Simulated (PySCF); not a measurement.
# C₂H₁₀N₂Si: core binding energies at several levels of theory, part 2 of 2

PySCF 2.14.0. Atoms count from 0. The steps go on from the part before.

## (7) X-ray photoelectron lines: HF, X2C

What the job is given:

```
{"job": {"kind": "xps", "xc": "HF"}, "charge": 0, "multiplicity": 1}
C      1.622209    -0.288653     0.629125
Si    -0.156375    -0.138231     0.032805
C     -0.340684     1.476190    -0.914213
N     -0.702908    -1.373293    -1.055283
N     -1.131553    -0.315220     1.455142
H      1.885325     0.511285     1.341203
H      2.326489    -0.220610    -0.215148
H      1.785881    -1.254932     1.132128
H     -0.022109     2.333527    -0.300473
H      0.278910     1.477968    -1.826753
H     -1.386373     1.641993    -1.217157
H     -0.491125    -1.312389    -2.044098
H     -0.712219    -2.337989    -0.743474
H     -2.141160    -0.258847     1.382416
H     -0.809482     0.061276     2.338728
```

With the program's defaults for keys left out, this is: delta-SCF UKS HF, pcX-2 on the ionised atom, pcseg-1 elsewhere, spin-free X2C.

The program printed:

```text
ground state, core basis on atom 0 (C), 155 functions
  cycle   1  E = -480.00855243  |g| = 3.92e-01
  cycle   2  E = -480.05593052  |g| = 1.25e-01
  cycle   3  E = -480.06027230  |g| = 5.68e-02
  cycle   4  E = -480.06112926  |g| = 6.40e-03
  cycle   5  E = -480.06114682  |g| = 1.50e-03
  cycle   6  E = -480.06114804  |g| = 4.28e-04
  E(ground) = -480.06114804 Eh
hole in C 1s of atom 0
  cycle   1  E = -468.86387783  |g| = 1.49e+00
  cycle   2  E = -469.22950023  |g| = 7.50e-01
  cycle   3  E = -469.41391931  |g| = 9.79e-02
  cycle   4  E = -469.41790177  |g| = 2.15e-02
  cycle   5  E = -469.41838196  |g| = 1.43e-02
  cycle   6  E = -469.41873550  |g| = 7.16e-03
  cycle   7  E = -469.41886135  |g| = 2.03e-03
  cycle   8  E = -469.41886946  |g| = 7.29e-04
  cycle   9  E = -469.41887016  |g| = 2.31e-04
  E(ion) = -469.41887016 Eh   <S^2> = 0.7834   hole on atom = 1.000   binding energy = 289.591 eV
ground state, core basis on atom 1 (Si), 166 functions
  cycle   1  E = -480.14127898  |g| = 7.73e-02
  cycle   2  E = -480.14165805  |g| = 9.98e-03
  cycle   3  E = -480.14167877  |g| = 2.98e-03
  cycle   4  E = -480.14168118  |g| = 7.58e-04
  cycle   5  E = -480.14168145  |g| = 2.21e-04
  E(ground) = -480.14168145 Eh
hole in Si 1s of atom 1
  cycle   1  E = -411.21427628  |g| = 4.32e+00
  cycle   2  E = -412.13022797  |g| = 1.02e+00
  cycle   3  E = -412.24938501  |g| = 1.25e-01
  cycle   4  E = -412.25538912  |g| = 3.47e-02
  cycle   5  E = -412.25600461  |g| = 7.65e-03
  cycle   6  E = -412.25605592  |g| = 3.23e-03
  cycle   7  E = -412.25606884  |g| = 1.28e-03
  cycle   8  E = -412.25607226  |g| = 5.43e-04
  cycle   9  E = -412.25607296  |g| = 2.10e-04
  E(ion) = -412.25607296 Eh   <S^2> = 0.7537   hole on atom = 1.000   binding energy = 1847.261 eV
hole in Si 2p of atom 1
  cycle   1  E = -475.92906820  |g| = 1.22e+00
  cycle   2  E = -476.19537928  |g| = 4.36e-01
  cycle   3  E = -476.24321040  |g| = 5.00e-02
  cycle   4  E = -476.24446978  |g| = 1.71e-02
  cycle   5  E = -476.24469330  |g| = 6.48e-03
  cycle   6  E = -476.24474106  |g| = 3.22e-03
  cycle   7  E = -476.24475812  |g| = 1.44e-03
  cycle   8  E = -476.24476305  |g| = 5.08e-04
  cycle   9  E = -476.24476361  |g| = 1.96e-04
  E(ion) = -476.24476361 Eh   <S^2> = 0.7567   hole on atom = 1.002   binding energy = 106.041 eV
  2p3/2 = 105.834 eV   2p1/2 = 106.428 eV
ground state, core basis on atom 3 (N), 155 functions
  cycle   1  E = -480.07548095  |g| = 3.08e-02
  cycle   2  E = -480.07559672  |g| = 5.06e-03
  cycle   3  E = -480.07560372  |g| = 2.46e-03
  cycle   4  E = -480.07560515  |g| = 4.88e-04
  E(ground) = -480.07560515 Eh
hole in N 1s of atom 3
  cycle   1  E = -464.54756971  |g| = 1.84e+00
  cycle   2  E = -464.97951479  |g| = 9.85e-01
  cycle   3  E = -465.23189327  |g| = 1.03e-01
  cycle   4  E = -465.23550552  |g| = 2.09e-02
  cycle   5  E = -465.23596805  |g| = 1.21e-02
  cycle   6  E = -465.23616831  |g| = 5.30e-03
  cycle   7  E = -465.23621066  |g| = 1.73e-03
  cycle   8  E = -465.23621490  |g| = 6.47e-04
  cycle   9  E = -465.23621535  |g| = 2.01e-04
  E(ion) = -465.23621535 Eh   <S^2> = 0.7749   hole on atom = 1.000   binding energy = 403.800 eV
```

Run time: 17 s. Hardware: 1 thread of Arm Neoverse V1, shared host; peak memory 0.52 GiB.

The holes in one table. −ε is the ground-state orbital energy:

```tsv
hole	stands for	environment	ΔSCF (eV; 2p as the shell's mean)	−ε (eV)	⟨S²⟩
C1s on C0	C0, C2	methyl carbon bonded to Si	289.59	304.7	0.783
Si1s on Si1	Si1	silicon bonded to 2 C, 2 N	1847.26	1875.6	0.754
Si2p on Si1	Si1	silicon bonded to 2 C, 2 N	106.03	114.6	0.757
N1s on N3	N3, N4	nitrogen bonded to Si, 2 H	403.80	422.5	0.775
```

Each hole run stands for the others of its class of like atoms.

With the spin-orbit splitting: Si1 2p3/2 105.83, 2p1/2 106.43 eV. The table gives each 2p level as the mean over the whole 2p shell (two parts 2p3/2, one part 2p1/2), which differs a little from the single hole in the log.

## (8) X-ray photoelectron lines: SCAN, X2C

Same as in step 7 but for these lines:

```diff
@@ -1,2 +1,2 @@
-{"job": {"kind": "xps", "xc": "HF"}, "charge": 0, "multiplicity": 1}
+{"job": {"kind": "xps", "basis": "pcX-1"}, "charge": 0, "multiplicity": 1}
 C      1.622209    -0.288653     0.629125
```

Method: delta-SCF UKS SCAN, pcX-1 on the ionised atom, pcseg-1 elsewhere, spin-free X2C.

The program printed:

```text
ground state, core basis on atom 0 (C), 134 functions
  cycle   1  E = -481.64486351  |g| = 8.05e-01
  cycle   2  E = -481.49783574  |g| = 1.10e+00
  cycle   3  E = -481.79602925  |g| = 9.49e-02
  cycle   4  E = -481.79803366  |g| = 3.49e-02
  cycle   5  E = -481.79834063  |g| = 5.18e-03
  cycle   6  E = -481.79834544  |g| = 2.67e-03
  cycle   7  E = -481.79834460  |g| = 6.71e-04
  cycle   8  E = -481.79834586  |g| = 2.67e-04
  E(ground) = -481.84188586 Eh
hole in C 1s of atom 0
  cycle   1  E = -470.59026180  |g| = 1.50e+00
  cycle   2  E = -470.03367906  |g| = 1.71e+00
  cycle   3  E = -471.10141893  |g| = 3.49e-01
  cycle   4  E = -471.13466011  |g| = 1.93e-01
  cycle   5  E = -471.15163698  |g| = 4.37e-02
  cycle   6  E = -471.15240552  |g| = 1.41e-02
  cycle   7  E = -471.15250513  |g| = 3.66e-03
  cycle   8  E = -471.15251196  |g| = 1.85e-03
  cycle   9  E = -471.15251433  |g| = 9.07e-04
  cycle  10  E = -471.15251523  |g| = 3.63e-04
  E(ion) = -471.19551942 Eh   <S^2> = 0.7666   hole on atom = 1.000   binding energy = 289.702 eV
ground state, core basis on atom 1 (Si), 146 functions
  cycle   1  E = -481.89747081  |g| = 1.85e-01
  cycle   2  E = -481.89735761  |g| = 5.17e-02
  cycle   3  E = -481.89733117  |g| = 4.49e-02
  cycle   4  E = -481.89786314  |g| = 7.22e-03
  cycle   5  E = -481.89787202  |g| = 1.02e-03
  cycle   6  E = -481.89787187  |g| = 1.47e-04
  E(ground) = -481.89943603 Eh
hole in Si 1s of atom 1
  cycle   1  E = -412.98340384  |g| = 4.35e+00
  cycle   2  E = -413.14100095  |g| = 2.10e+00
  cycle   3  E = -413.69424538  |g| = 7.78e-01
  cycle   4  E = -414.00068700  |g| = 2.55e-01
  cycle   5  E = -414.02635717  |g| = 1.07e-01
  cycle   6  E = -414.03173152  |g| = 2.33e-02
  cycle   7  E = -414.03196472  |g| = 6.70e-03
  cycle   8  E = -414.03198594  |g| = 2.48e-03
  cycle   9  E = -414.03198959  |g| = 1.96e-04
  E(ion) = -414.04284213 Eh   <S^2> = 0.7519   hole on atom = 1.000   binding energy = 1846.472 eV
hole in Si 2p of atom 1
  cycle   1  E = -477.64399214  |g| = 1.24e+00
  cycle   2  E = -477.50988874  |g| = 1.12e+00
  cycle   3  E = -477.91973825  |g| = 2.83e-01
  cycle   4  E = -477.95948163  |g| = 9.12e-02
  cycle   5  E = -477.96213326  |g| = 4.66e-02
  cycle   6  E = -477.96322022  |g| = 5.48e-03
  cycle   7  E = -477.96323161  |g| = 3.44e-03
  cycle   8  E = -477.96323759  |g| = 2.84e-04
  E(ion) = -477.97665433 Eh   <S^2> = 0.7517   hole on atom = 1.003   binding energy = 106.744 eV
  2p3/2 = 106.559 eV   2p1/2 = 107.181 eV
ground state, core basis on atom 3 (N), 134 functions
  cycle   1  E = -481.79853295  |g| = 5.25e-02
  cycle   2  E = -481.79791390  |g| = 7.38e-02
  cycle   3  E = -481.79908480  |g| = 9.50e-03
  cycle   4  E = -481.79910387  |g| = 3.68e-03
  cycle   5  E = -481.79910835  |g| = 3.78e-04
  E(ground) = -481.84069055 Eh
hole in N 1s of atom 3
  cycle   1  E = -466.25608812  |g| = 1.85e+00
  cycle   2  E = -465.69178581  |g| = 1.98e+00
  cycle   3  E = -466.88823938  |g| = 4.02e-01
  cycle   4  E = -466.92561084  |g| = 2.12e-01
  cycle   5  E = -466.94598468  |g| = 5.13e-02
  cycle   6  E = -466.94699700  |g| = 1.89e-02
  cycle   7  E = -466.94719009  |g| = 3.25e-03
  cycle   8  E = -466.94719680  |g| = 9.91e-04
  cycle   9  E = -466.94719771  |g| = 4.10e-04
  E(ion) = -466.98851266 Eh   <S^2> = 0.7636   hole on atom = 1.000   binding energy = 404.148 eV
```

Wall time 24 s (1 thread of Arm Neoverse V1, shared host); peak memory 0.47 GiB.

Binding energies by hole, beside the orbital energy of the ground state; the difference holds orbital relaxation and, for a density functional, its self-interaction error:

```tsv
hole	stands for	environment	ΔSCF (eV; 2p as the shell's mean)	−ε (eV)	⟨S²⟩
C1s on C0	C0, C2	methyl carbon bonded to Si	289.70	272.6	0.767
Si1s on Si1	Si1	silicon bonded to 2 C, 2 N	1846.47	1793.1	0.752
Si2p on Si1	Si1	silicon bonded to 2 C, 2 N	106.77	95.8	0.752
N1s on N3	N3, N4	nitrogen bonded to Si, 2 H	404.15	384.8	0.764
```

Each hole run stands for the others of its class of like atoms.

With the spin-orbit splitting: Si1 2p3/2 106.56, 2p1/2 107.18 eV. The table gives each 2p level as the mean over the whole 2p shell (two parts 2p3/2, one part 2p1/2), which differs a little from the single hole in the log.

## (9) X-ray photoelectron lines: SCAN, X2C

Same as in step 8 but for these lines:

```diff
@@ -1,2 +1,2 @@
-{"job": {"kind": "xps", "basis": "pcX-1"}, "charge": 0, "multiplicity": 1}
+{"job": {"kind": "xps", "basis": "def2-TZVP"}, "charge": 0, "multiplicity": 1}
 C      1.622209    -0.288653     0.629125
```

Method: delta-SCF UKS SCAN, def2-TZVP on the ionised atom, pcseg-1 elsewhere, spin-free X2C.

The program printed:

```text
ground state, core basis on atom 0 (C), 141 functions
  cycle   1  E = -481.66108759  |g| = 8.11e-01
  cycle   2  E = -481.50480565  |g| = 1.12e+00
  cycle   3  E = -481.81506687  |g| = 9.88e-02
  cycle   4  E = -481.81727912  |g| = 3.45e-02
  cycle   5  E = -481.81758473  |g| = 6.26e-03
  cycle   6  E = -481.81759208  |g| = 3.12e-03
  cycle   7  E = -481.81759572  |g| = 7.60e-04
  cycle   8  E = -481.81759586  |g| = 3.05e-04
  E(ground) = -481.86135634 Eh
hole in C 1s of atom 0
  cycle   1  E = -470.60728926  |g| = 1.47e+00
  cycle   2  E = -470.08313075  |g| = 1.57e+00
  cycle   3  E = -471.08611497  |g| = 3.91e-01
  cycle   4  E = -471.13740998  |g| = 1.98e-01
  cycle   5  E = -471.15545489  |g| = 3.79e-02
  cycle   6  E = -471.15603036  |g| = 1.50e-02
  cycle   7  E = -471.15614574  |g| = 3.39e-03
  cycle   8  E = -471.15615235  |g| = 1.99e-03
  cycle   9  E = -471.15615521  |g| = 9.48e-04
  cycle  10  E = -471.15615517  |g| = 3.46e-04
  E(ion) = -471.19916367 Eh   <S^2> = 0.7655   hole on atom = 1.000   binding energy = 290.133 eV
ground state, core basis on atom 1 (Si), 143 functions
  cycle   1  E = -481.85526002  |g| = 5.64e-02
  cycle   2  E = -481.85511263  |g| = 5.65e-02
  cycle   3  E = -481.85581151  |g| = 6.73e-03
  cycle   4  E = -481.85582125  |g| = 2.08e-03
  cycle   5  E = -481.85582094  |g| = 9.29e-04
  cycle   6  E = -481.85582248  |g| = 2.15e-04
  E(ground) = -481.85854025 Eh
hole in Si 1s of atom 1
  cycle   1  E = -412.92598339  |g| = 2.96e+00
  cycle   2  E = -412.96100452  |g| = 1.76e+00
  cycle   3  E = -413.55636590  |g| = 7.09e-01
  cycle   4  E = -413.84525065  |g| = 1.60e-01
  cycle   5  E = -413.85259267  |g| = 9.58e-02
  cycle   6  E = -413.85720906  |g| = 9.35e-03
  cycle   7  E = -413.85724437  |g| = 4.37e-03
  cycle   8  E = -413.85725420  |g| = 1.14e-03
  cycle   9  E = -413.85725498  |g| = 1.80e-04
  E(ion) = -413.86882557 Eh   <S^2> = 0.7517   hole on atom = 1.000   binding energy = 1850.094 eV
hole in Si 2p of atom 1
  cycle   1  E = -477.60566780  |g| = 1.20e+00
  cycle   2  E = -477.41339779  |g| = 1.12e+00
  cycle   3  E = -477.86606358  |g| = 3.22e-01
  cycle   4  E = -477.91959468  |g| = 8.82e-02
  cycle   5  E = -477.92211339  |g| = 4.50e-02
  cycle   6  E = -477.92314179  |g| = 5.41e-03
  cycle   7  E = -477.92315519  |g| = 2.47e-03
  cycle   8  E = -477.92315951  |g| = 3.16e-04
  E(ion) = -477.93870947 Eh   <S^2> = 0.7517   hole on atom = 1.003   binding energy = 106.664 eV
  2p3/2 = 106.481 eV   2p1/2 = 107.093 eV
ground state, core basis on atom 3 (N), 141 functions
  cycle   1  E = -481.83043746  |g| = 2.68e-02
  cycle   2  E = -481.83040580  |g| = 2.73e-02
  cycle   3  E = -481.83056535  |g| = 7.84e-03
  cycle   4  E = -481.83057604  |g| = 2.52e-03
  cycle   5  E = -481.83057759  |g| = 2.35e-04
  E(ground) = -481.87263890 Eh
hole in N 1s of atom 3
  cycle   1  E = -466.28307492  |g| = 1.80e+00
  cycle   2  E = -465.74869453  |g| = 1.81e+00
  cycle   3  E = -466.87890495  |g| = 4.51e-01
  cycle   4  E = -466.93767813  |g| = 2.14e-01
  cycle   5  E = -466.95833738  |g| = 5.21e-02
  cycle   6  E = -466.95941718  |g| = 1.79e-02
  cycle   7  E = -466.95958953  |g| = 3.06e-03
  cycle   8  E = -466.95959616  |g| = 1.11e-03
  cycle   9  E = -466.95959691  |g| = 3.48e-04
  E(ion) = -467.00087463 Eh   <S^2> = 0.7631   hole on atom = 1.000   binding energy = 404.681 eV
```

Run time: 26 s. Hardware: 1 thread of Arm Neoverse V1, shared host; peak memory 0.5 GiB.

The holes in one table. −ε is the ground-state orbital energy:

```tsv
hole	stands for	environment	ΔSCF (eV; 2p as the shell's mean)	−ε (eV)	⟨S²⟩
C1s on C0	C0, C2	methyl carbon bonded to Si	290.13	272.7	0.766
Si1s on Si1	Si1	silicon bonded to 2 C, 2 N	1850.09	1793.9	0.752
Si2p on Si1	Si1	silicon bonded to 2 C, 2 N	106.68	95.7	0.752
N1s on N3	N3, N4	nitrogen bonded to Si, 2 H	404.68	384.9	0.763
```

Each hole run stands for the others of its class of like atoms.

With the spin-orbit splitting: Si1 2p3/2 106.48, 2p1/2 107.09 eV. The table gives each 2p level as the mean over the whole 2p shell (two parts 2p3/2, one part 2p1/2), which differs a little from the single hole in the log.

## (10) X-ray photoelectron lines: SCAN, non-relativistic

Same as in step 9 but for these lines:

```diff
@@ -1,2 +1,2 @@
-{"job": {"kind": "xps", "basis": "def2-TZVP"}, "charge": 0, "multiplicity": 1}
+{"job": {"kind": "xps", "x2c": false}, "charge": 0, "multiplicity": 1}
 C      1.622209    -0.288653     0.629125
```

With the program's defaults for keys left out, this is: delta-SCF UKS SCAN, pcX-2 on the ionised atom, pcseg-1 elsewhere, non-relativistic.

The program printed:

```text
ground state, core basis on atom 0 (C), 155 functions
  cycle   1  E = -481.02675630  |g| = 8.12e-01
  cycle   2  E = -480.87357157  |g| = 1.11e+00
  cycle   3  E = -481.17999964  |g| = 9.72e-02
  cycle   4  E = -481.18203368  |g| = 3.95e-02
  cycle   5  E = -481.18242573  |g| = 6.27e-03
  cycle   6  E = -481.18243125  |g| = 3.28e-03
  cycle   7  E = -481.18243415  |g| = 8.00e-04
  cycle   8  E = -481.18243415  |g| = 3.20e-04
  E(ground) = -481.22594199 Eh
hole in C 1s of atom 0
  cycle   1  E = -469.97511298  |g| = 1.50e+00
  cycle   2  E = -469.40383766  |g| = 1.74e+00
  cycle   3  E = -470.49066538  |g| = 3.43e-01
  cycle   4  E = -470.52122155  |g| = 2.00e-01
  cycle   5  E = -470.53939997  |g| = 4.46e-02
  cycle   6  E = -470.54012448  |g| = 1.47e-02
  cycle   7  E = -470.54021855  |g| = 6.46e-03
  cycle   8  E = -470.54023960  |g| = 1.97e-03
  cycle   9  E = -470.54024272  |g| = 9.99e-04
  cycle  10  E = -470.54024300  |g| = 4.41e-04
  E(ion) = -470.58325160 Eh   <S^2> = 0.7669   hole on atom = 1.000   binding energy = 289.602 eV
ground state, core basis on atom 1 (Si), 166 functions
  cycle   1  E = -481.23031743  |g| = 3.81e-02
  cycle   2  E = -481.23029109  |g| = 3.45e-02
  cycle   3  E = -481.23055667  |g| = 5.74e-03
  cycle   4  E = -481.23056340  |g| = 2.57e-03
  cycle   5  E = -481.23056622  |g| = 5.06e-04
  cycle   6  E = -481.23056613  |g| = 1.34e-04
  E(ground) = -481.23385000 Eh
hole in Si 1s of atom 1
  cycle   1  E = -412.48700635  |g| = 4.32e+00
  cycle   2  E = -412.54940294  |g| = 2.17e+00
  cycle   3  E = -413.13971406  |g| = 8.38e-01
  cycle   4  E = -413.49952795  |g| = 2.67e-01
  cycle   5  E = -413.52696618  |g| = 1.12e-01
  cycle   6  E = -413.53265751  |g| = 2.84e-02
  cycle   7  E = -413.53300955  |g| = 6.40e-03
  cycle   8  E = -413.53302838  |g| = 3.20e-03
  cycle   9  E = -413.53303288  |g| = 2.24e-04
  E(ion) = -413.54397079 Eh   <S^2> = 0.7520   hole on atom = 1.000   binding energy = 1841.935 eV
hole in Si 2p of atom 1
  cycle   1  E = -476.98278875  |g| = 1.24e+00
  cycle   2  E = -476.79274471  |g| = 1.19e+00
  cycle   3  E = -477.25536291  |g| = 3.07e-01
  cycle   4  E = -477.30122328  |g| = 9.55e-02
  cycle   5  E = -477.30389238  |g| = 5.24e-02
  cycle   6  E = -477.30524846  |g| = 6.48e-03
  cycle   7  E = -477.30526118  |g| = 4.15e-03
  cycle   8  E = -477.30527204  |g| = 3.34e-04
  E(ion) = -477.32033155 Eh   <S^2> = 0.7519   hole on atom = 1.003   binding energy = 106.492 eV
  2p3/2 = 106.306 eV   2p1/2 = 106.923 eV
ground state, core basis on atom 3 (N), 155 functions
  cycle   1  E = -481.19624301  |g| = 5.18e-02
  cycle   2  E = -481.19617177  |g| = 3.32e-02
  cycle   3  E = -481.19631681  |g| = 2.20e-02
  cycle   4  E = -481.19641004  |g| = 4.73e-03
  cycle   5  E = -481.19641494  |g| = 3.58e-04
  E(ground) = -481.23817453 Eh
hole in N 1s of atom 3
  cycle   1  E = -465.65519965  |g| = 1.85e+00
  cycle   2  E = -465.07369066  |g| = 2.02e+00
  cycle   3  E = -466.29607534  |g| = 3.93e-01
  cycle   4  E = -466.32923101  |g| = 2.22e-01
  cycle   5  E = -466.35168138  |g| = 5.15e-02
  cycle   6  E = -466.35267936  |g| = 1.92e-02
  cycle   7  E = -466.35287600  |g| = 3.76e-03
  cycle   8  E = -466.35288673  |g| = 1.12e-03
  cycle   9  E = -466.35288670  |g| = 4.47e-04
  E(ion) = -466.39398419 Eh   <S^2> = 0.7640   hole on atom = 1.000   binding energy = 403.931 eV
```

Wall time 27 s (1 thread of Arm Neoverse V1, shared host); peak memory 0.54 GiB.

Binding energies by hole, beside the orbital energy of the ground state; the difference holds orbital relaxation and, for a density functional, its self-interaction error:

```tsv
hole	stands for	environment	ΔSCF (eV; 2p as the shell's mean)	−ε (eV)	⟨S²⟩
C1s on C0	C0, C2	methyl carbon bonded to Si	289.60	272.6	0.767
Si1s on Si1	Si1	silicon bonded to 2 C, 2 N	1841.94	1788.8	0.752
Si2p on Si1	Si1	silicon bonded to 2 C, 2 N	106.51	95.7	0.752
N1s on N3	N3, N4	nitrogen bonded to Si, 2 H	403.93	384.8	0.764
```

Each hole run stands for the others of its class of like atoms.

With the spin-orbit splitting: Si1 2p3/2 106.31, 2p1/2 106.92 eV. The table gives each 2p level as the mean over the whole 2p shell (two parts 2p3/2, one part 2p1/2), which differs a little from the single hole in the log.

## (11) What came out

This closing draws on all 2 parts.

| quantity | value |
| --- | --- |
| point group | C2 |
| rotational constants (main isotopes) | 3.48, 3.36, 3.07 GHz |
| C1s binding energies, SCAN/pcX-2 | C0 289.71 eV |
| Si1s binding energies, SCAN/pcX-2 | Si1 1846.29 eV |
| Si2p binding energies, SCAN/pcX-2 | Si1 106.47 eV |
| N1s binding energies, SCAN/pcX-2 | N3 404.14 eV |
| C1s binding energies, B3LYP/pcX-2 | C0 289.80 eV |
| Si1s binding energies, B3LYP/pcX-2 | Si1 1845.00 eV |
| Si2p binding energies, B3LYP/pcX-2 | Si1 106.52 eV |
| N1s binding energies, B3LYP/pcX-2 | N3 404.08 eV |
| C1s binding energies, PBE0/pcX-2 | C0 289.26 eV |
| Si1s binding energies, PBE0/pcX-2 | Si1 1844.14 eV |
| Si2p binding energies, PBE0/pcX-2 | Si1 106.16 eV |
| N1s binding energies, PBE0/pcX-2 | N3 403.58 eV |
| C1s binding energies, PBE/pcX-2 | C0 288.87 eV |
| Si1s binding energies, PBE/pcX-2 | Si1 1842.94 eV |
| Si2p binding energies, PBE/pcX-2 | Si1 105.77 eV |
| N1s binding energies, PBE/pcX-2 | N3 403.24 eV |
| C1s binding energies, HF/pcX-2 | C0 289.59 eV |
| Si1s binding energies, HF/pcX-2 | Si1 1847.26 eV |
| Si2p binding energies, HF/pcX-2 | Si1 106.03 eV |
| N1s binding energies, HF/pcX-2 | N3 403.80 eV |
| C1s binding energies, SCAN/pcX-1 | C0 289.70 eV |
| Si1s binding energies, SCAN/pcX-1 | Si1 1846.47 eV |
| Si2p binding energies, SCAN/pcX-1 | Si1 106.77 eV |
| N1s binding energies, SCAN/pcX-1 | N3 404.15 eV |
| C1s binding energies, SCAN/def2-TZVP | C0 290.13 eV |
| Si1s binding energies, SCAN/def2-TZVP | Si1 1850.09 eV |
| Si2p binding energies, SCAN/def2-TZVP | Si1 106.68 eV |
| N1s binding energies, SCAN/def2-TZVP | N3 404.68 eV |
| C1s binding energies, SCAN/pcX-2, non-relativistic | C0 289.60 eV |
| Si1s binding energies, SCAN/pcX-2, non-relativistic | Si1 1841.94 eV |
| Si2p binding energies, SCAN/pcX-2, non-relativistic | Si1 106.51 eV |
| N1s binding energies, SCAN/pcX-2, non-relativistic | N3 403.93 eV |

**Reading.** Over 6 steps the energy fell by 0.167 eV; of the close pairs, C0–Si1 changed most, 1.936 to 1.882 Å.
